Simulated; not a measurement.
# HfB5: one candidate of a structure search

The task: take a trial cell of HfB5 to zero force and stress.

Computed with an electronic-structure code (DFT PBE, scalar-relativistic, plane waves, PAW, unless a step's input says otherwise).

**1. The structure to begin with**

Symmetry: P4/mmm, No. 123, tetragonal system. The conventional cell has a = 3.484 Å, b = 3.484 Å, c = 4.672 Å, α = 90.00°, β = 90.00°, γ = 90.00°. Hf (site symmetry 4/mmm) is surrounded by 2 B at 2.34 Å. B (site symmetry m2m) is surrounded by 3 B at 1.41 to 1.47 Å. B (site symmetry 4/mmm) is surrounded by 4 B at 1.47 Å.

As a file:

```
CELL_PARAMETERS angstrom
3.48393 0.00000 0.00000
0.00000 3.48393 0.00000
0.00000 0.00000 4.67216
ATOMIC_POSITIONS crystal
Hf 0.50000 0.50000 0.00000
B 0.20217 0.20217 0.50000
B 0.79783 0.79783 0.50000
B 0.20217 0.79783 0.50000
B 0.79783 0.20217 0.50000
B 0.50000 0.50000 0.50000
```

A structure generator made this guess: random cell by space group and Wyckoff sites (P4/mmm, No. 123). Lengths come from tabulated atomic sizes and are only a guess.

**2. A first look at the guess**

input.yaml

```yaml
crystal:
  lattice:
    - [3.48393097, 0.0, 0.0]
    - [0.0, 3.48393097, 0.0]
    - [0.0, 0.0, 4.67216352]
  atoms:
    - { symbol: Hf, position: [0.5, 0.5, 0.0] }
    - { symbol: B, position: [0.20216885, 0.20216885, 0.5] }
    - { symbol: B, position: [0.79783115, 0.79783115, 0.5] }
    - { symbol: B, position: [0.20216885, 0.79783115, 0.5] }
    - { symbol: B, position: [0.79783115, 0.20216885, 0.5] }
    - { symbol: B, position: [0.5, 0.5, 0.5] }
basis:
  ecutwfc: 420
kpoints:
  mp_grid: { grid: [6, 6, 4] }
hamiltonian:
  xc: pbe
scf:
  occupations: { method: gaussian, width: 0.1 }
  lower_state_search: "off"
output:
  forces: true
  stress: true
  eigenvalues: true
```

Run with:

```sh
dft run input.yaml --threads 1 --pin off --max-ram 2560MiB --backend cpu --events-out ev --progress --plain --runs-dir out
```

The log of the run, cut to the lines that bear on the results:

```text
[...]
SCF converged after 8 iterations
Free energy (F): -16488.845552 eV
[...]
E sigma→0 (E₀):  -16488.836505 eV
Entropy (-TS):   -0.018094 eV (-3.016 meV/atom)
Fermi energy:    13.597902 eV
[...]
--- Forces (eV/Å), atoms counted from 1 ---
  atom   1  Hf    -0.00000000    -0.00000000    -0.00000000
  atom   2  B      5.90326039     5.90326039     0.00000000
  atom   3  B     -5.90326039    -5.90326039    -0.00000000
  atom   4  B      5.90326039    -5.90326039    -0.00000000
  atom   5  B     -5.90326039     5.90326039     0.00000000
  atom   6  B      0.00000000    -0.00000000     0.00000000
[...]
--- Stress (GPa, compression-positive) ---
      124.816303       0.000000      -0.000000
        0.000000     124.816303      -0.000000
       -0.000000      -0.000000     -10.375262
  P = ⅓ Tr σ = 79.7524 GPa (797.524 kbar)
--- Band table (eV; the first three rows and the last of 30) ---
  k-point 0: bands = ["-49.0704", "-17.7073", "-17.6455", "-17.6455", "-1.7100", "0.8989", "0.8989", "0.9481", "0.9524", "1.0020", "1.0020", "1.0121", "3.3477", "6.7488", "6.7498", "7.8319", "7.8319", "10.5875", "12.5157", "12.5157", "13.4993", "13.8024", "13.8024", "16.7669", "17.0145", [...]
[...]
```

Run time: 2.5 s. Hardware: 1 thread of Intel Xeon Platinum 8488C (Sapphire Rapids), shared host; peak memory 0.4 GiB.

The probe gives pressure 79.8 GPa, largest force 8.35 eV/Å, gap on this mesh none (metal). A guess like this is first relaxed loosely on the coarse mesh.

**3. A loose first relaxation**

Changes to input.yaml since step 2:

```diff
@@ -25 +25,6 @@
   eigenvalues: true
+relax:
+  adjacent_minimum: "off"
+  f_tol: 0.04
+  max_steps: 70
+  cell: { stress_tol: 0.4 }
```

Run with:

```sh
dft run input.yaml --threads 1 --pin off --max-ram 2560MiB --backend cpu --events-out ev --progress --plain --runs-dir out
```

The log of the run:

```text
Warning: RAYON_NUM_THREADS=1 ignored (pool sized by the plan → 1); use --threads N
Engine: dft, x86_64-unknown-linux-gnu
Pseudopotentials: kind: paw
Pseudopotential: Hf, paw, valence charge 26, recommended cutoff 420 eV (normal), Hf.paw
Pseudopotential: B, paw, valence charge 3, recommended cutoff 420 eV (normal), B.paw
Functional definition: PBE
  parameter kappa = 0.804
  parameter beta = 0.06672455060314922
  exchange = pbe_x(kappa = kappa, mu = beta*pi^2/3)
  correlation = pbe_c(beta = beta)
Crystal: 6 atoms, lattice volume = 56.710 Å³
Basis set: ecut = 420 eV, 1067 PW (Γ), exchange–correlation on 48×48×64 points (8 copies of the dense FFT grid, shifted against one another)
Bands: 27, of which v1, the nominal top of the filled ones, is band 21 counted from 1 (20 counted from 0)
Symmetry: 16 space group operations
Space group: P4/mmm (ITA 123), of the structure as read, at distance tolerance 3.8e-5 Å
k-points: 30 of 144
Non-local potential: Hf, projectors of the file, l = 0: 3, l = 1: 2, l = 2: 2, l = 3: 3
Non-local potential: B, projectors of the file, l = 0: 2, l = 1: 2, l = 2: 1
PAW form: soft (Blöchl's): semilocal exchange-correlation on the pseudo side does not see the compensation charge
PAW one-centre angular grid: Hf, 590 points (default); XC on 64 Gauss nodes
PAW one-centre angular grid: B, 110 points (default); XC on 64 Gauss nodes
Initial density: superposition of atomic densities (neutral atoms: chi_scale 0, normalization atom), corrected by the library's trained network
Initial wavefunctions: pseudopotential atomic-orbital guess
Functional: x = pbe(κ = 0.804, μ = 0.2195149727645171), c = pbe(β = 0.06672455060314922)
SCF iter   1: F=—  HF=-16488.864411 eV  |F-HF|=—  |Δ(HF+E_count)|=         —  Δρ=1.14e-2  dr2=1.02e-1  ethr=1.77e-3  ⟨swp⟩=5.9  Hψ=3569  notcnv=0
preconditioner: auto → Kerker (q_TF=auto, 2.585 Å⁻¹)  [metal: Δε(μ)=0.053 eV  Ē_g=11.529 eV  σ=0.100 eV  W_gap=0.28  n_scr=18 (ndim 8)  ℏωp=28.3 eV  f_vac=0.000  D(μ)=3.51/eV (n_scr^D=36)]
SCF iter   2: F=—  HF=-16488.853434 eV  |F-HF|=—  |Δ(HF+E_count)|=   1.10e-2  Δρ=6.64e-3  dr2=4.09e-2  ethr=2.48e-4  ⟨swp⟩=1.0  Hψ=1050  notcnv=0
SCF iter   3: F=—  HF=-16488.845781 eV  |F-HF|=—  |Δ(HF+E_count)|=   7.65e-3  Δρ=1.08e-3  dr2=1.56e-3  ethr=9.98e-5  ⟨swp⟩=2.0  Hψ=1068  notcnv=0
SCF iter   4: F=—  HF=-16488.845751 eV  |F-HF|=—  |Δ(HF+E_count)|=   3.02e-5  Δρ=5.54e-4  dr2=1.96e-4  ethr=3.80e-6  ⟨swp⟩=2.1  Hψ=1242  notcnv=0
SCF iter   5: F=—  HF=-16488.845504 eV  |F-HF|=—  |Δ(HF+E_count)|=   2.46e-4  Δρ=2.25e-4  dr2=3.13e-5  ethr=4.78e-7  ⟨swp⟩=2.0  Hψ=1374  notcnv=0
SCF iter   6: F=—  HF=-16488.845551 eV  |F-HF|=—  |Δ(HF+E_count)|=   4.67e-5  Δρ=9.19e-5  dr2=7.14e-6  ethr=7.63e-8  ⟨swp⟩=2.0  Hψ=995  notcnv=0
SCF iter   7: F=—  HF=-16488.845552 eV  |F-HF|=—  |Δ(HF+E_count)|=   1.04e-6  Δρ=2.10e-5  dr2=3.99e-7  ethr=1.74e-8  ⟨swp⟩=2.4  Hψ=1057  notcnv=0
SCF iter   8: F=-16488.845552 eV  HF=-16488.845552 eV  |F-HF|=3.11e-9  |Δ(HF+E_count)|=   5.49e-8  Δρ=2.88e-6  dr2=6.63e-9  ethr=2.44e-10  ⟨swp⟩=8.4  Hψ=3477  notcnv=0
SCF 1 converged in 8 iterations: F = -16488.845552 eV  dr2 = 6.63e-9
relax step   1: F+E_penalty+E_count = -16488.84555216 eV  Δ(F+E_penalty+E_count) = +0.000e0 eV  max|allowed force component| = 5.903e0 eV/Å  Δτ_max = 0.0000 Å  P = +79.752 GPa  Ω = 56.710 Å³  (8 SCF iters, dr2 threshold 1.00e-7 eV, accepted)
Crystal: 6 atoms, lattice volume = 61.722 Å³
Basis set: ecut = 420 eV, 1207 PW (Γ), exchange–correlation on 48×48×64 points (8 copies of the dense FFT grid, shifted against one another)
Initial density: handed on by an earlier stage of this run
Initial wavefunctions: those handed on with the density
SCF iter   1: F=—  HF=-16493.240406 eV  |F-HF|=—  |Δ(HF+E_count)|=         —  Δρ=3.39e-2  dr2=1.68e0  ethr=3.10e-3  ⟨swp⟩=6.7  Hψ=3359  notcnv=0
preconditioner: auto → Kerker (q_TF=auto, 2.548 Å⁻¹)  [metal: Δε(μ)=0.086 eV  Ē_g=11.312 eV  σ=0.100 eV  W_gap=0.45  n_scr=18 (ndim 8)  ℏωp=27.2 eV  f_vac=0.000  D(μ)=1.96/eV (n_scr^D=14)]
SCF iter   2: F=—  HF=-16493.022617 eV  |F-HF|=—  |Δ(HF+E_count)|=   2.18e-1  Δρ=1.98e-2  dr2=6.18e-1  ethr=3.10e-3  ⟨swp⟩=1.4  Hψ=1063  notcnv=0  defer=4
preconditioner: auto → Resta (q_TF=auto, 2.548 Å⁻¹)  ε∞=6.7  [insulator: Δε(μ)=0.113 eV  Ē_g=11.354 eV  σ=0.100 eV  W_gap=0.55  n_scr=18 (ndim 8)  ℏωp=27.2 eV  f_vac=0.000  D(μ)=1.28/eV (n_scr^D=6)  ε∞_Penn≈6.7]
SCF iter   3: F=—  HF=-16492.946483 eV  |F-HF|=—  |Δ(HF+E_count)|=   7.61e-2  Δρ=6.22e-3  dr2=2.00e-2  ethr=1.51e-3  ⟨swp⟩=2.1  Hψ=1387  notcnv=0  defer=24
SCF iter   4: F=—  HF=-16492.905439 eV  |F-HF|=—  |Δ(HF+E_count)|=   4.10e-2  Δρ=2.76e-3  dr2=2.66e-3  ethr=4.87e-5  ⟨swp⟩=2.8  Hψ=1793  notcnv=0  defer=37
SCF iter   5: F=—  HF=-16492.905611 eV  |F-HF|=—  |Δ(HF+E_count)|=   1.72e-4  Δρ=1.09e-3  dr2=1.38e-3  ethr=6.50e-6  ⟨swp⟩=3.0  Hψ=1508  notcnv=0  defer=37
SCF iter   6: F=—  HF=-16492.904637 eV  |F-HF|=—  |Δ(HF+E_count)|=   9.74e-4  Δρ=3.14e-4  dr2=1.13e-4  ethr=3.36e-6  ⟨swp⟩=2.0  Hψ=1216  notcnv=0  defer=37
SCF iter   7: F=—  HF=-16492.904515 eV  |F-HF|=—  |Δ(HF+E_count)|=   1.22e-4  Δρ=1.07e-4  dr2=1.33e-5  ethr=2.76e-7  ⟨swp⟩=2.0  Hψ=1381  notcnv=0  defer=41
SCF iter   8: F=—  HF=-16492.904499 eV  |F-HF|=—  |Δ(HF+E_count)|=   1.55e-5  Δρ=3.00e-5  dr2=8.44e-7  ethr=3.25e-8  ⟨swp⟩=2.6  Hψ=1471  notcnv=0  defer=41
SCF iter   9: F=-16492.904499 eV  HF=-16492.904499 eV  |F-HF|=8.48e-9  |Δ(HF+E_count)|=   5.79e-7  Δρ=4.36e-6  dr2=2.20e-8  ethr=1.46e-9  ⟨swp⟩=10.1  Hψ=4085  notcnv=0
SCF 2 converged in 9 iterations: F = -16492.904499 eV  dr2 = 2.20e-8
relax step   2: F+E_penalty+E_count = -16492.90449860 eV  Δ(F+E_penalty+E_count) = -4.059e0 eV  max|allowed force component| = 2.666e0 eV/Å  Δτ_max = 0.0281 Å  P = +43.333 GPa  Ω = 61.722 Å³  energy of the carried Pulay correction = -6.889e-3 eV  (9 SCF iters, dr2 threshold 6.00e-7 eV, accepted)
Crystal: 6 atoms, lattice volume = 66.524 Å³
Basis set: ecut = 420 eV, 1311 PW (Γ), exchange–correlation on 48×48×64 points (8 copies of the dense FFT grid, shifted against one another)
iter 1 solved again at ethr=2.15e-3 eV; its pass at ethr=3.10e-3 eV (dr2=8.81e-1 eV) is discarded
SCF iter   1: F=—  HF=-16495.152672 eV  |F-HF|=—  |Δ(HF+E_count)|=         —  Δρ=2.44e-2  dr2=8.84e-1  ethr=2.15e-3  ⟨swp⟩=1.0  Hψ=4854  notcnv=0
preconditioner: auto → Kerker (q_TF=auto, 2.517 Å⁻¹)  [metal: Δε(μ)=0.022 eV  Ē_g=11.121 eV  σ=0.100 eV  W_gap=0.12  n_scr=18 (ndim 8)  ℏωp=26.2 eV  f_vac=0.000  D(μ)=2.30/eV (n_scr^D=18)]
SCF iter   2: F=—  HF=-16495.001519 eV  |F-HF|=—  |Δ(HF+E_count)|=   1.51e-1  Δρ=1.06e-2  dr2=1.12e-1  ethr=2.15e-3  ⟨swp⟩=2.1  Hψ=1024  notcnv=0
SCF iter   3: F=—  HF=-16494.984074 eV  |F-HF|=—  |Δ(HF+E_count)|=   1.74e-2  Δρ=3.54e-3  dr2=1.20e-2  ethr=2.72e-4  ⟨swp⟩=2.0  Hψ=1518  notcnv=0  defer=2
SCF iter   4: F=—  HF=-16494.979163 eV  |F-HF|=—  |Δ(HF+E_count)|=   4.91e-3  Δρ=2.39e-3  dr2=6.54e-3  ethr=2.93e-5  ⟨swp⟩=2.0  Hψ=1141  notcnv=0  defer=2
SCF iter   5: F=—  HF=-16494.978440 eV  |F-HF|=—  |Δ(HF+E_count)|=   7.23e-4  Δρ=1.42e-3  dr2=3.14e-3  ethr=1.59e-5  ⟨swp⟩=2.0  Hψ=930  notcnv=0  defer=2
SCF iter   6: F=—  HF=-16494.978024 eV  |F-HF|=—  |Δ(HF+E_count)|=   4.16e-4  Δρ=4.67e-4  dr2=3.09e-4  ethr=7.65e-6  ⟨swp⟩=1.1  Hψ=779  notcnv=0  defer=2
SCF iter   7: F=—  HF=-16494.978101 eV  |F-HF|=—  |Δ(HF+E_count)|=   7.68e-5  Δρ=1.16e-4  dr2=1.13e-5  ethr=7.54e-7  ⟨swp⟩=2.0  Hψ=1381  notcnv=0  defer=2
SCF iter   8: F=—  HF=-16494.978100 eV  |F-HF|=—  |Δ(HF+E_count)|=   1.62e-6  Δρ=5.17e-5  dr2=2.17e-6  ethr=2.77e-8  ⟨swp⟩=2.4  Hψ=1307  notcnv=0  defer=2
SCF iter   9: F=-16494.978100 eV  HF=-16494.978100 eV  |F-HF|=1.98e-7  |Δ(HF+E_count)|=   2.43e-7  Δρ=1.98e-5  dr2=4.13e-7  ethr=1.46e-9  ⟨swp⟩=8.8  Hψ=3777  notcnv=0
SCF 3 converged in 9 iterations: F = -16494.978100 eV  dr2 = 4.13e-7
relax step   3: F+E_penalty+E_count = -16494.97809957 eV  Δ(F+E_penalty+E_count) = -2.074e0 eV  max|allowed force component| = 7.673e-1 eV/Å  Δτ_max = 0.0231 Å  P = +19.762 GPa  Ω = 66.524 Å³  energy of the carried Pulay correction = -1.297e-2 eV  (9 SCF iters, dr2 threshold 6.00e-7 eV, accepted)
[... 13 lines left out ...]
relax step   4: F+E_penalty+E_count = -16495.75181056 eV  Δ(F+E_penalty+E_count) = -7.737e-1 eV  max|allowed force component| = 5.944e-2 eV/Å  Δτ_max = 0.0056 Å  P = +5.078 GPa  Ω = 70.754 Å³  energy of the carried Pulay correction = -1.795e-2 eV  (8 SCF iters, dr2 threshold 6.00e-7 eV, accepted)
[... 13 lines left out ...]
relax step   5: F+E_penalty+E_count = -16495.79527222 eV  Δ(F+E_penalty+E_count) = -4.346e-2 eV  max|allowed force component| = 5.516e-2 eV/Å  Δτ_max = 0.0042 Å  P = -0.952 GPa  Ω = 73.428 Å³  energy of the carried Pulay correction = -2.093e-2 eV  (8 SCF iters, dr2 threshold 6.00e-7 eV, accepted)
[... 11 lines left out ...]
relax step   6: F+E_penalty+E_count = -16495.79787454 eV  Δ(F+E_penalty+E_count) = -2.602e-3 eV  max|allowed force component| = 7.575e-3 eV/Å  Δτ_max = 0.0024 Å  P = +0.020 GPa  Ω = 72.922 Å³  energy of the carried Pulay correction = -2.037e-2 eV  (6 SCF iters, dr2 threshold 6.00e-7 eV, accepted)
[... 12 lines left out ...]
relax step   7: F+E_penalty+E_count = -16495.89691048 eV  Δ(F+E_penalty+E_count) = -9.904e-2 eV  max|allowed force component| = 2.194e-3 eV/Å  Δτ_max = 0.0000 Å  P = +1.368 GPa  Ω = 72.922 Å³  stress off target by 1.91e0 GPa  SCF on the basis re-selected at this cell (its energy is not comparable with the rows above)  (7 SCF iters)
[... 13 lines left out ...]
relax step   8: F+E_penalty+E_count = -16495.90003383 eV  Δ(F+E_penalty+E_count) = -3.123e-3 eV  max|allowed force component| = 4.707e-4 eV/Å  Δτ_max = 0.0011 Å  P = +0.097 GPa  Ω = 73.571 Å³  energy of the carried Pulay correction = -8.477e-4 eV  (7 SCF iters, dr2 threshold 6.00e-7 eV, accepted)
iter 1 solved again at ethr=2.74e-8 eV; its pass at ethr=3.10e-3 eV (dr2=1.13e-5 eV) is discarded
SCF iter   1: F=—  HF=-16495.900840 eV  |F-HF|=—  |Δ(HF+E_count)|=         —  Δρ=2.61e-5  dr2=1.40e-7  ethr=2.74e-8  ⟨swp⟩=3.8  Hψ=5574  notcnv=0
preconditioner: auto → Kerker (q_TF=auto, 2.475 Å⁻¹)  [metal: Δε(μ)=0.050 eV  Ē_g=10.812 eV  σ=0.100 eV  W_gap=0.27  n_scr=18 (ndim 8)  ℏωp=24.9 eV  f_vac=0.008  D(μ)=3.41/eV (n_scr^D=28)]
SCF iter   2: F=—  HF=-16495.900841 eV  |F-HF|=—  |Δ(HF+E_count)|=   7.88e-7  Δρ=1.40e-5  dr2=2.96e-8  ethr=3.42e-10  ⟨swp⟩=2.0  Hψ=1339  notcnv=0
SCF iter   3: F=—  HF=-16495.900841 eV  |F-HF|=—  |Δ(HF+E_count)|=   8.26e-8  Δρ=7.35e-6  dr2=1.37e-8  ethr=7.22e-11  ⟨swp⟩=2.1  Hψ=1309  notcnv=0
SCF iter   4: F=-16495.900841 eV  HF=-16495.900841 eV  |F-HF|=1.42e-9  |Δ(HF+E_count)|=   2.91e-8  Δρ=1.33e-6  dr2=2.77e-9  ethr=9.37e-12  ⟨swp⟩=4.0  Hψ=3533  notcnv=0
SCF 9 converged in 4 iterations: F = -16495.900841 eV  dr2 = 2.77e-9
relax step   9: F+E_penalty+E_count = -16495.90084123 eV  Δ(F+E_penalty+E_count) = -8.074e-4 eV  max|allowed force component| = 4.835e-4 eV/Å  Δτ_max = 0.0000 Å  P = +0.098 GPa  Ω = 73.571 Å³  stress off target by 1.16e-1 GPa  SCF on the basis re-selected at this cell (its energy is not comparable with the rows above)  (4 SCF iters)
basis re-selected at this cell: Δ(F+E_penalty+E_count) = -8.074e-4 eV, ΔP = +0.001 GPa vs the last step (what re-selecting the basis moved, of the pressure what is left beyond the Pulay correction that the steps carried, after the strain that the cell walked since its last selection, with what the two solves' SCF thresholds leave and, on support functions, any second-order correction that the steps lacked; it is no measure of the basis error at this ecutwfc). This SCF's stress stands 1.16e-1 GPa from its target on what of the cell is left free (relax.cell.stress_tol is 4.00e-1 GPa) and its largest allowed force component is 4.83e-4 eV/Å (relax.f_tol is 4.00e-2 eV/Å): within both
SCF converged after 4 iterations
Free energy (F): -16495.900841 eV
Harris-Foulkes:  -16495.900841 eV  (|F-HF|=1.42e-9)
Internal energy: -16495.883799 eV  (E = F + TS)
E sigma→0 (E₀):  -16495.892320 eV
Entropy (-TS):   -0.017042 eV (-2.840 meV/atom)
Fermi energy:    9.753976 eV
--- Per-component energies (eV) ---
  E_band       = -182.913015
  E_kinetic    = 656.023570
  E_local      = -7207.147027  (includes V_loc(G=0)·N_el)
  E_nonlocal   = -1182.633217
  E_hartree    = 3293.781128
  E_xc         = -455.706294
  E_vxc        = -450.284863  (∫ρ·V_xc dr)
  E_paw        = -7318.949274  (= ΣΔE_a)
  E_vpaw       = 1413.564943  (= ΣTr[D̂ρ^β])
  E_aug_tail   = -0.000014  (compensation charges beyond the density's cutoff)
  E_ewald      = -4281.252670
  E_smearing   = -0.017042  (= −TS)
  E_closure    = 0.000000  (closes the sum)
  Σ components = -16495.900841   (vs F -16495.900841, Δ=0.00e0)
--- Forces (eV/Å), atoms counted from 1 ---
  atom   1  Hf     0.00000000    -0.00000000     0.00000000
  atom   2  B      0.00048350     0.00048350     0.00000000
  atom   3  B     -0.00048350    -0.00048350    -0.00000000
  atom   4  B      0.00048350    -0.00048350     0.00000000
  atom   5  B     -0.00048350     0.00048350    -0.00000000
  atom   6  B      0.00000000     0.00000000     0.00000000
  max |Σ_I F_I| component: 1.04e-17 eV/Å
--- Stress (GPa, compression-positive) ---
        0.116201      -0.000000      -0.000000
       -0.000000       0.116201      -0.000000
       -0.000000      -0.000000       0.060779
  P = ⅓ Tr σ = 0.0977 GPa (0.977 kbar)
--- Band table (eV; the first three rows and the last of 30) ---
  k-point 0: bands = ["-52.9625", "-21.6941", "-21.6941", "-21.4380", "-3.0903", "-3.0549", "-3.0549", "-2.9238", "-2.9197", "-2.8492", "-2.8492", "-2.8280", "1.8665", "3.9724", "3.9724", "4.9900", "5.7632", "8.3973", "8.3973", "8.4851", "9.3893", "9.3893", "10.9165", "10.9916", "13.5697", "13.8413", "15.2771"]
  k-point 1: bands = ["-52.9625", "-21.6931", "-21.6931", "-21.4445", "-3.0549", "-3.0549", "-2.9241", "-2.9206", "-2.9109", "-2.8437", "-2.8437", "-2.6867", "2.0730", "3.6851", "3.6851", "4.3519", "5.1415", "8.4052", "8.4052", "8.6299", "10.2976", "10.2976", "10.3189", "11.2068", "12.7085", "14.3073", "14.9968"]
  k-point 2: bands = ["-52.9625", "-21.6921", "-21.6921", "-21.4509", "-3.0548", "-3.0548", "-2.9243", "-2.9215", "-2.8815", "-2.8381", "-2.8381", "-2.3330", "2.3993", "3.1941", "3.4386", "3.4386", "5.3147", "7.9607", "8.4505", "8.4505", "9.7733", "11.4168", "11.4168", "11.5087", "13.5461", "13.8525", "13.8525"]
  k-point 29: bands = ["-52.9617", "-21.7143", "-21.7143", "-21.4445", "-3.0553", "-3.0553", "-2.9283", "-2.9170", "-2.8482", "-2.8396", "-2.8396", "0.0599", "0.7511", "0.8541", "0.8541", "5.3093", "7.1574", "8.9891", "8.9891", "9.7165", "9.7165", "11.7824", "12.1288", "12.6508", "13.3440", "13.3590", "13.3590"]
--- Relaxed structure (7 steps of the walk, 7 accepted, 2 SCFs on fresh bases) ---
  F+E_penalty+E_count = -16495.90084123 eV   max|allowed force component| = 4.835e-4 eV/Å   (the final SCF, on the basis selected at the relaxed cell)
  cell:  # Å, volume = 73.5714 Å³
    - [4.07751682690361, -6.199918888012878e-33, -3.1327076417113044e-33]
    - [-6.11259608677326e-34, 4.07751682690361, 1.7464560247923602e-34]
    - [-3.7327232871394184e-33, 2.3421038472295223e-34, 4.425043642946196]
  atoms:
    - { symbol: Hf, position: [0.49999999999999994, 0.49999999999999994, 1.25529019498754e-34] }
    - { symbol: B, position: [0.2131043247681175, 0.2131043247681175, 0.49999999999999994] }
    - { symbol: B, position: [0.7868956752318823, 0.7868956752318823, 0.49999999999999994] }
    - { symbol: B, position: [0.2131043247681175, 0.7868956752318823, 0.49999999999999994] }
    - { symbol: B, position: [0.7868956752318823, 0.2131043247681175, 0.49999999999999994] }
    - { symbol: B, position: [0.49999999999999994, 0.49999999999999994, 0.49999999999999994] }
```

It took 30 s on 1 thread of Intel Xeon Platinum 8488C (Sapphire Rapids), shared host; peak memory 0.45 GiB.

Step by step:

```csv
step,E - E(step 1) (eV/cell),largest force component (eV/Å),pressure (GPa),volume (Å³)
1,0.0000,5.9033,79.75,56.71
2,-4.0589,2.6660,43.33,61.72
3,-6.1325,0.7673,19.76,66.52
4,-6.9063,0.0594,5.08,70.75
5,-6.9497,0.0552,-0.95,73.43
6,-6.9523,0.0076,0.02,72.92
7,-7.0514,0.0022,1.37,72.92
8,-7.0545,0.0005,0.10,73.57
9,-7.0553,0.0005,0.10,73.57
```

Step 1 is the start. Steps 7, 9 each repeat the geometry before them on a plane-wave basis chosen anew, so the energy can jump there without any move.

|  | before | after | change |
| --- | --- | --- | --- |
| a (Å) | 3.484 | 4.078 | +17.0 % |
| b (Å) | 3.484 | 4.078 | +17.0 % |
| c (Å) | 4.672 | 4.425 | -5.3 % |
| volume (Å³/atom) | 9.45 | 12.26 | +29.7 % |
| shortest distance (Å) | 1.409 | 1.654 | +17.4 % |
| space group (0.01 Å) | P4/mmm | P4/mmm | same |

The run keeps the 16 symmetry operations of the start, so it could not have lowered the symmetry.

(Continued in part 2 of 2.)
